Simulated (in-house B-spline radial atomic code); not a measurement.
# Ac¹⁰⁺: ionisation energy by several methods

How far do functionals differ on the ionisation energy of Ac¹⁰⁺? Each run solves Ac¹⁰⁺ and then the next ion ([Xe] 4f14 5d10).

Method: Dirac-Coulomb, several functionals; spherical all-electron atom at the radial basis limit. Code: in-house B-spline radial atomic code version 1.

## (1) What is computed

```
element       : actinium (Z = 89)
charge        : +10
electrons     : 79
configuration : [Xe] 4f14 5d10 6s1
nucleus       : Fermi, rms radius 5.670 fm
```

Outer shells as boxes (Hund's rule):

[Xe] 4f14 5d10 6s1
```
[Xe] core
4f [↑↓][↑↓][↑↓][↑↓][↑↓][↑↓][↑↓]
5d [↑↓][↑↓][↑↓][↑↓][↑↓]
6s [↑ ]
```

The boxes only draw the filling; these runs are spin-restricted and spherical.

## (2) PW91, a GGA

Input settings:

```ini
Z = 89
electrons = 79.0
configuration = [Xe] 4f14 5d10 6s1
hamiltonian = dirac
method = pw91,pw91
spin_polarised = False
nucleus = fermi
rms_radius = 5.669742287528599
mass_number = 227
atomic_mass = 227.027750594
speed_of_light = 137.035999084
```

Results of the run (chosen fields of its result record, rounded):

```text
{
  "status": "converged",
  "scf [iteration, energy, orbital gradient]": [
    [1, -25735.1037221, 1.28],
    [2, -25747.3353616, 0.579],
    [3, -25751.6241591, 0.131],
    [4, -25751.8079196, 0.0408],
    [5, -25751.827592, 0.014],
    [6, -25751.8298476, 0.00176],
    [7, -25751.8299015, 0.000417],
    [8, -25751.8299038, 2.61e-06],
    [9, -25751.8299038, 2.67e-07]
  ],
  "energy [hartree]": {"total": -25751.8299038, "kinetic": 30978.1620266, "nuclear": -65569.3836284, "coulomb": 9287.57374424, "xc": -448.182046205},
  "breit [hartree]": {"gaunt": 37.26084, "retardation": -3.940108, "frequency_dependence": -0.8413563},
  "qed [hartree]": {"self_energy": 29.43878, "uehling": -6.990583, "wichmann_kroll": 0.3576169},
  "recoil [hartree]": 0.03592524,
  "total_with_corrections [hartree]": -25696.5087852,
  "orbitals [hartree, bohr; first row names the columns]": [
    ["name", "occ", "eps", "<r>", "<r^2>", "<1/r>", "r_max", "density_at_nucleus", "small_component", "breit_shift", "self_energy", "hyperfine_A/g_I (MHz)"],
    ["1s1/2", 2.0, -3928.5065, 0.014335, 0.00028743, 115.59, 0.0086173, 1736500.0, 0.11782, 16.729, 11.271, 376010000.0],
    ["2s1/2", 2.0, -728.53602, 0.059456, 0.0042569, 29.03, 0.051046, 286840.0, 0.027598, 2.2875, 1.8335, 57594000.0],
    ["2p1/2", 2.0, -702.53107, 0.048321, 0.0029501, 29.005, 0.036712, 28890.0, 0.027754, 3.6194, 0.23499, 19070000.0],
    ["2p3/2", 4.0, -583.078, 0.058142, 0.0041194, 21.932, 0.045264, "-", 0.023765, 2.3092, 0.24033, 1432100.0],
    ["3s1/2", 2.0, -185.29625, 0.15464, 0.02752, 10.599, 0.14385, 67723.0, 0.0094253, 0.54352, 0.4353, 13438000.0],
    ["3p1/2", 2.0, -173.35044, 0.14548, 0.024788, 10.514, 0.13337, 7680.7, 0.009386, 0.81253, 0.071927, 4539200.0],
    ["3p3/2", 4.0, -146.07424, 0.16322, 0.030964, 8.6501, 0.15043, "-", 0.0082168, 0.52754, 0.06665, 340170.0],
    ["3d3/2", 4.0, -126.69654, 0.14103, 0.02334, 8.5529, 0.11601, "-", 0.0081078, 0.46219, -0.00079264, 179570.0],
    ["3d5/2", 6.0, -121.06775, 0.14631, 0.024993, 8.1641, 0.12059, "-", 0.0078088, 0.36263, 0.012005, 67787.0],
    ["4s1/2", 2.0, -49.663974, 0.33753, 0.12874, 4.536, 0.32094, 18192.0, 0.0033714, 0.15038, 0.11631, 3599500.0],
    ["4p1/2", 2.0, -44.312517, 0.33641, 0.12892, 4.4287, 0.31714, 2053.9, 0.0032744, 0.21276, 0.018542, 1184800.0],
    ["4p3/2", 4.0, -37.319424, 0.37217, 0.15736, 3.7867, 0.35064, "-", 0.0028242, 0.13362, 0.0169, 87396.0],
    ["4d3/2", 4.0, -28.666871, 0.37068, 0.15843, 3.6029, 0.33915, "-", 0.0026174, 0.10542, 0.00012652, 42138.0],
    ["4d5/2", 6.0, -27.369269, 0.3816, 0.16767, 3.4667, 0.34894, "-", 0.0025062, 0.081308, 0.0030217, 15778.0],
    ["5s1/2", 2.0, -14.363954, 0.71206, 0.56657, 1.9899, 0.67403, 4488.1, 0.001046, 0.038108, 0.028654, 887360.0],
    ["5p1/2", 2.0, -12.335518, 0.7433, 0.61988, 1.8805, 0.69606, 475.35, 0.000958, 0.049227, 0.0042547, 272620.0],
    ["5p3/2", 4.0, -10.740913, 0.81974, 0.75293, 1.6499, 0.76721, "-", 0.00081359, 0.03016, 0.003832, 19878.0],
    ["4f5/2", 6.0, -16.031105, 0.37539, 0.16582, 3.1846, 0.29971, "-", 0.0021624, 0.052375, -0.00060824, 7656.4],
    ["4f7/2", 8.0, -15.703757, 0.38092, 0.17059, 3.1333, 0.30404, "-", 0.0021171, 0.041593, 0.00048959, 4066.3],
    ["5d3/2", 4.0, -7.7377348, 0.91935, 0.95522, 1.4387, 0.83672, "-", 0.0006432, 0.019104, 3.4454e-05, 7886.2],
    ["5d5/2", 6.0, -7.4970007, 0.94449, 1.0076, 1.3925, 0.85992, "-", 0.00061379, 0.014552, 0.00057187, 2945.1],
    ["6s1/2", 1.0, -5.726406, 1.4427, 2.3063, 0.93211, 1.3847, 1147.6, 0.00032301, 0.009778, 0.0073245, 226860.0]
  ],
  "sum_r [bohr^k]": {"-1": 736.8457, "1": 32.0572, "2": 23.20462},
  "density_at_nucleus [bohr^-3]": 4306846.0,
  "radius_at_0.001 [bohr]": 2.5,
  "radius_enclosing [bohr]": {"0.5": 0.3025, "0.9": 0.914, "0.99": 1.557},
  "slater [hartree]": {
    "F0(5d3/2,5d3/2)": 0.97688,
    "F2(5d3/2,5d3/2)": 0.52066,
    "F0(5d3/2,5d5/2)": 0.9635,
    "F2(5d3/2,5d5/2)": 0.5134,
    "G2(5d3/2,5d5/2)": 0.51212,
    "G4(5d3/2,5d5/2)": 0.34955,
    "F0(5d3/2,6s1/2)": 0.72138,
    "G2(5d3/2,6s1/2)": 0.12703,
    "F0(5d5/2,5d5/2)": 0.95084,
    "F2(5d5/2,5d5/2)": 0.50744,
    "F4(5d5/2,5d5/2)": 0.34631,
    "F0(5d5/2,6s1/2)": 0.71704,
    "G2(5d5/2,6s1/2)": 0.13845,
    "F0(6s1/2,6s1/2)": 0.62164
  },
  "ionisation_energy [hartree]": 6.01288232,
  "ionisation_energy_with_corrections [hartree]": 6.00301775
}
```

It took 1.8 s on 1 thread, shared host.

The run also solves the next ion with the same method; the record keeps the difference, ionisation_energy. radius_at_0.001 is where the density falls to 0.001 electrons per bohr³.

Radial density 4πr²n(r) and radial functions P(r) = rR(r):

```csv
r (bohr),4πr²n,5d5/2,6s1/2
0.00153,33.53,0.0000,0.0862
0.00234,55.47,0.0001,0.1085
0.00359,85.18,0.0005,0.1291
0.00550,116.3,0.0016,0.1388
0.00843,134.8,0.0050,0.1219
0.0129,129.3,0.0153,0.0589
0.0198,119.5,0.0439,-0.0581
0.0303,145.9,0.1129,-0.1825
0.0464,170.3,0.2473,-0.1855
0.0710,139.6,0.4157,0.0456
0.109,159.3,0.4217,0.2928
0.167,129.1,-0.0123,0.0334
0.255,105.8,-0.6041,-0.4093
0.391,93.05,-0.3649,0.0648
0.599,38.04,0.7307,0.5971
0.917,25.33,1.1888,-0.3071
1.41,5.383,0.6052,-1.0338
2.15,0.3288,0.1045,-0.4738
3.30,0.001984,0.0037,-0.0432
5.05,2.071e-07,0.0000,-0.0005
```

On the record's full grid the radial density has clear maxima near r = 0.010, 0.046, 0.14, 0.32 bohr.

## (3) AM05, a GGA

Changes to the settings of step 2:

```diff
@@ -4,3 +4,3 @@
 hamiltonian = dirac
-method = pw91,pw91
+method = am05
 spin_polarised = False
```

Results of the run:

```text
{
  "status": "converged",
  "iterations": 9,
  "energy [hartree]": {"total": -25737.1192287, "kinetic": 30952.1807179, "nuclear": -65541.9897453, "coulomb": 9286.03283714, "xc": -433.343038376},
  "breit [hartree]": {"gaunt": 37.22552, "retardation": -3.937551, "frequency_dependence": -0.8401004},
  "qed [hartree]": {"self_energy": 29.39267, "uehling": -6.977561, "wichmann_kroll": 0.3570694},
  "recoil [hartree]": 0.03590044,
  "total_with_corrections [hartree]": -25681.863285,
  "orbitals [hartree, bohr; first row names the columns]": [
    ["name", "occ", "eps", "<r>"],
    ["1s1/2", 2.0, -3925.4799, 0.014343],
    ["2s1/2", 2.0, -728.04351, 0.059488],
    ["2p1/2", 2.0, -702.14578, 0.048343],
    ["2p3/2", 4.0, -582.86253, 0.058159],
    ["3s1/2", 2.0, -185.16431, 0.15474],
    ["3p1/2", 2.0, -173.2567, 0.14555],
    ["3p3/2", 4.0, -146.02241, 0.16329],
    ["3d3/2", 4.0, -126.67416, 0.14106],
    ["3d5/2", 6.0, -121.04923, 0.14635],
    ["4s1/2", 2.0, -49.60344, 0.33773],
    ["4p1/2", 2.0, -44.272489, 0.33654],
    ["4p3/2", 4.0, -37.282118, 0.37245],
    ["4d3/2", 4.0, -28.652059, 0.37083],
    ["4d5/2", 6.0, -27.354355, 0.38179],
    ["5s1/2", 2.0, -14.361562, 0.71189],
    ["5p1/2", 2.0, -12.336891, 0.743],
    ["5p3/2", 4.0, -10.735195, 0.81986],
    ["4f5/2", 6.0, -16.033833, 0.37543],
    ["4f7/2", 8.0, -15.706378, 0.38096],
    ["5d3/2", 4.0, -7.7369366, 0.91919],
    ["5d5/2", 6.0, -7.4951597, 0.94443],
    ["6s1/2", 1.0, -5.7219888, 1.4375]
  ],
  "sum_r [bohr^k]": {"-1": 736.5376, "1": 32.0558, "2": 23.1904},
  "ionisation_energy [hartree]": 6.00325211,
  "ionisation_energy_with_corrections [hartree]": 5.99331514
}
```

Wall time 1.7 s (1 thread, shared host).

## (4) relativistic LDA

Changes to the settings of step 3:

```diff
@@ -4,3 +4,3 @@
 hamiltonian = dirac
-method = am05
+method = lda_x_rel,vwn
 spin_polarised = False
```

Results of the run:

```text
{
  "status": "converged",
  "iterations": 9,
  "energy [hartree]": {"total": -25676.849346, "kinetic": 30745.0681417, "nuclear": -65319.9738815, "coulomb": 9270.37549426, "xc": -372.319100458},
  "qed [hartree]": {"self_energy": 29.10976, "uehling": -6.898638, "wichmann_kroll": 0.3534351},
  "recoil [hartree]": 0.03589499,
  "orbitals [hartree, bohr; first row names the columns]": [
    ["name", "occ", "eps", "<r>"],
    ["1s1/2", 2.0, -3898.1292, 0.014408],
    ["2s1/2", 2.0, -723.6804, 0.059732],
    ["2p1/2", 2.0, -698.16416, 0.048555],
    ["2p3/2", 4.0, -580.5537, 0.058317],
    ["3s1/2", 2.0, -184.22237, 0.15525],
    ["3p1/2", 2.0, -172.45765, 0.14601],
    ["3p3/2", 4.0, -145.56747, 0.16364],
    ["3d3/2", 4.0, -126.43983, 0.14128],
    ["3d5/2", 6.0, -120.85413, 0.14655],
    ["4s1/2", 2.0, -49.379378, 0.33871],
    ["4p1/2", 2.0, -44.09941, 0.33743],
    ["4p3/2", 4.0, -37.191441, 0.37318],
    ["4d3/2", 4.0, -28.628709, 0.37127],
    ["4d5/2", 6.0, -27.339109, 0.3822],
    ["5s1/2", 2.0, -14.322136, 0.71332],
    ["5p1/2", 2.0, -12.311362, 0.74428],
    ["5p3/2", 4.0, -10.722806, 0.82095],
    ["4f5/2", 6.0, -16.062787, 0.37549],
    ["4f7/2", 8.0, -15.735924, 0.381],
    ["5d3/2", 4.0, -7.7406025, 0.92029],
    ["5d5/2", 6.0, -7.4998043, 0.94566],
    ["6s1/2", 1.0, -5.7336954, 1.4414]
  ],
  "sum_r [bohr^k]": {"-1": 734.0414, "1": 32.0999, "2": 23.25921},
  "ionisation_energy [hartree]": 6.01598634
}
```

Run time: 1.8 s. Hardware: 1 thread, shared host.

## (5) RPBE, a GGA

Changes to the settings of step 4:

```diff
@@ -4,3 +4,3 @@
 hamiltonian = dirac
-method = lda_x_rel,vwn
+method = rpbe,pbe
 spin_polarised = False
```

Results of the run:

```text
{
  "status": "converged",
  "iterations": 9,
  "energy [hartree]": {"total": -25750.3989698, "kinetic": 30977.1582847, "nuclear": -65568.0895486, "coulomb": 9287.27411784, "xc": -446.741823702},
  "breit [hartree]": {"gaunt": 37.25639, "retardation": -3.939124, "frequency_dependence": -0.8411595},
  "qed [hartree]": {"self_energy": 29.44393, "uehling": -6.992176, "wichmann_kroll": 0.3576672},
  "recoil [hartree]": 0.03592765,
  "total_with_corrections [hartree]": -25695.077522,
  "orbitals [hartree, bohr; first row names the columns]": [
    ["name", "occ", "eps", "<r>"],
    ["1s1/2", 2.0, -3928.3345, 0.014335],
    ["2s1/2", 2.0, -728.49518, 0.059456],
    ["2p1/2", 2.0, -702.4066, 0.048326],
    ["2p3/2", 4.0, -582.98965, 0.058146],
    ["3s1/2", 2.0, -185.28398, 0.15464],
    ["3p1/2", 2.0, -173.31645, 0.14549],
    ["3p3/2", 4.0, -146.04718, 0.16322],
    ["3d3/2", 4.0, -126.6713, 0.14103],
    ["3d5/2", 6.0, -121.04391, 0.14631],
    ["4s1/2", 2.0, -49.66236, 0.33751],
    ["4p1/2", 2.0, -44.302963, 0.33642],
    ["4p3/2", 4.0, -37.313318, 0.37213],
    ["4d3/2", 4.0, -28.658, 0.37066],
    ["4d5/2", 6.0, -27.360837, 0.38157],
    ["5s1/2", 2.0, -14.356094, 0.71239],
    ["5p1/2", 2.0, -12.327099, 0.74368],
    ["5p3/2", 4.0, -10.737282, 0.81981],
    ["4f5/2", 6.0, -16.020586, 0.3754],
    ["4f7/2", 8.0, -15.693339, 0.38092],
    ["5d3/2", 4.0, -7.7332817, 0.91896],
    ["5d5/2", 6.0, -7.492843, 0.94392],
    ["6s1/2", 1.0, -5.7107609, 1.4441]
  ],
  "sum_r [bohr^k]": {"-1": 736.8312, "1": 32.05504, "2": 23.19858},
  "ionisation_energy [hartree]": 5.9977998,
  "ionisation_energy_with_corrections [hartree]": 5.98794445
}
```

It took 1.7 s on 1 thread, shared host.

## (6) PBEsol, a GGA

Changes to the settings of step 5:

```diff
@@ -4,3 +4,3 @@
 hamiltonian = dirac
-method = rpbe,pbe
+method = pbesol
 spin_polarised = False
```

Results of the run:

```text
{
  "status": "converged",
  "iterations": 9,
  "energy [hartree]": {"total": -25743.1976679, "kinetic": 30964.300352, "nuclear": -65554.3959601, "coulomb": 9286.36803884, "xc": -439.470098629},
  "breit [hartree]": {"gaunt": 37.24153, "retardation": -3.93851, "frequency_dependence": -0.8406918},
  "qed [hartree]": {"self_energy": 29.41627, "uehling": -6.984249, "wichmann_kroll": 0.3573501},
  "recoil [hartree]": 0.03591208,
  "total_with_corrections [hartree]": -25687.9100602,
  "orbitals [hartree, bohr; first row names the columns]": [
    ["name", "occ", "eps", "<r>"],
    ["1s1/2", 2.0, -3926.9483, 0.014339],
    ["2s1/2", 2.0, -728.25998, 0.059472],
    ["2p1/2", 2.0, -702.29495, 0.048333],
    ["2p3/2", 4.0, -582.93241, 0.058151],
    ["3s1/2", 2.0, -185.22138, 0.15469],
    ["3p1/2", 2.0, -173.28993, 0.14552],
    ["3p3/2", 4.0, -146.03631, 0.16325],
    ["3d3/2", 4.0, -126.67034, 0.14105],
    ["3d5/2", 6.0, -121.0443, 0.14633],
    ["4s1/2", 2.0, -49.631568, 0.33763],
    ["4p1/2", 2.0, -44.288219, 0.33648],
    ["4p3/2", 4.0, -37.297966, 0.37231],
    ["4d3/2", 4.0, -28.65478, 0.37077],
    ["4d5/2", 6.0, -27.357469, 0.38171],
    ["5s1/2", 2.0, -14.359531, 0.71204],
    ["5p1/2", 2.0, -12.332692, 0.74325],
    ["5p3/2", 4.0, -10.735706, 0.81987],
    ["4f5/2", 6.0, -16.02762, 0.37544],
    ["4f7/2", 8.0, -15.700315, 0.38097],
    ["5d3/2", 4.0, -7.7349139, 0.91937],
    ["5d5/2", 6.0, -7.4938515, 0.94454],
    ["6s1/2", 1.0, -5.7212303, 1.4392]
  ],
  "sum_r [bohr^k]": {"-1": 736.6771, "1": 32.0577, "2": 23.19748},
  "ionisation_energy [hartree]": 6.00405866,
  "ionisation_energy_with_corrections [hartree]": 5.99414956
}
```

Run time: 1.7 s. Hardware: 1 thread, shared host.

## (7) exchange-only LDA

Changes to the settings of step 6:

```diff
@@ -4,3 +4,3 @@
 hamiltonian = dirac
-method = pbesol
+method = lda,
 spin_polarised = False
```

Results of the run:

```text
{
  "status": "converged",
  "iterations": 9,
  "energy [hartree]": {"total": -25727.5506876, "kinetic": 30947.2361579, "nuclear": -65534.6538907, "coulomb": 9283.56681969, "xc": -423.699774574},
  "breit [hartree]": {"gaunt": 37.22247, "retardation": -3.937673, "frequency_dependence": -0.8401178},
  "qed [hartree]": {"self_energy": 29.38149, "uehling": -6.974282, "wichmann_kroll": 0.3569523},
  "recoil [hartree]": 0.03587787,
  "total_with_corrections [hartree]": -25672.305968,
  "orbitals [hartree, bohr; first row names the columns]": [
    ["name", "occ", "eps", "<r>"],
    ["1s1/2", 2.0, -3925.1638, 0.014345],
    ["2s1/2", 2.0, -727.89559, 0.059492],
    ["2p1/2", 2.0, -702.08974, 0.048341],
    ["2p3/2", 4.0, -582.79216, 0.058158],
    ["3s1/2", 2.0, -185.05768, 0.15476],
    ["3p1/2", 2.0, -173.17348, 0.14556],
    ["3p3/2", 4.0, -145.93815, 0.1633],
    ["3d3/2", 4.0, -126.58686, 0.14107],
    ["3d5/2", 6.0, -120.96195, 0.14635],
    ["4s1/2", 2.0, -49.50947, 0.33778],
    ["4p1/2", 2.0, -44.186891, 0.33656],
    ["4p3/2", 4.0, -37.195938, 0.37254],
    ["4d3/2", 4.0, -28.56846, 0.37091],
    ["4d5/2", 6.0, -27.27101, 0.38189],
    ["5s1/2", 2.0, -14.287005, 0.71177],
    ["5p1/2", 2.0, -12.263631, 0.74291],
    ["5p3/2", 4.0, -10.658945, 0.82025],
    ["4f5/2", 6.0, -15.953166, 0.37554],
    ["4f7/2", 8.0, -15.62587, 0.38108],
    ["5d3/2", 4.0, -7.6641379, 0.92089],
    ["5d5/2", 6.0, -7.4228181, 0.94651],
    ["6s1/2", 1.0, -5.6833645, 1.4423]
  ],
  "sum_r [bohr^k]": {"-1": 736.455, "1": 32.08419, "2": 23.25736},
  "ionisation_energy [hartree]": 5.96690962,
  "ionisation_energy_with_corrections [hartree]": 5.95707461
}
```

It took 1.8 s on 1 thread, shared host.

## (8) All methods side by side

| method | rung | total energy (hartree) | ΔSCF (eV) | −ε highest (eV) | ΔSCF less tabulated (eV) |
| --- | --- | --- | --- | --- | --- |
| relativistic LDA | LDA | -25676.8493 | 163.70 | 156.02 (6s1/2) | +2.60 |
| exchange-only LDA | LDA | -25727.5507 | 162.37 | 154.65 (6s1/2) | +1.27 |
| PW91 | GGA | -25751.8299 | 163.62 | 155.82 (6s1/2) | +2.52 |
| AM05 | GGA | -25737.1192 | 163.36 | 155.70 (6s1/2) | +2.26 |
| RPBE | GGA | -25750.3990 | 163.21 | 155.40 (6s1/2) | +2.11 |
| PBEsol | GGA | -25743.1977 | 163.38 | 155.68 (6s1/2) | +2.28 |

**Reading.** Against the tabulated ionisation energy, 161.1 ± 2.4 eV (tabulated theoretical; NIST Atomic Spectra Database), the best here is exchange-only LDA (+1.27 eV) and the worst relativistic LDA (+2.60 eV, or 1.6 %). The table's own uncertainty exceeds the spread between the methods, so their order is not settled. Open shells are averaged (over orientations, and over spins where the run is restricted), while tables refer to the lowest levels. For the semilocal functionals minus the highest level recovers only 95 % of their own ΔSCF value, a mark of self-interaction.

What each method cost (CPU seconds, one thread, shared host; runs marked * also made radial tables):

| method | CPU time | miss (eV) |
| --- | --- | --- |
| AM05 | 1.7 s | +2.26 |
| PBEsol | 1.7 s | +2.28 |
| RPBE | 1.7 s | +2.11 |
| PW91* | 1.8 s | +2.52 |
| relativistic LDA | 1.8 s | +2.60 |
| exchange-only LDA | 1.8 s | +1.27 |
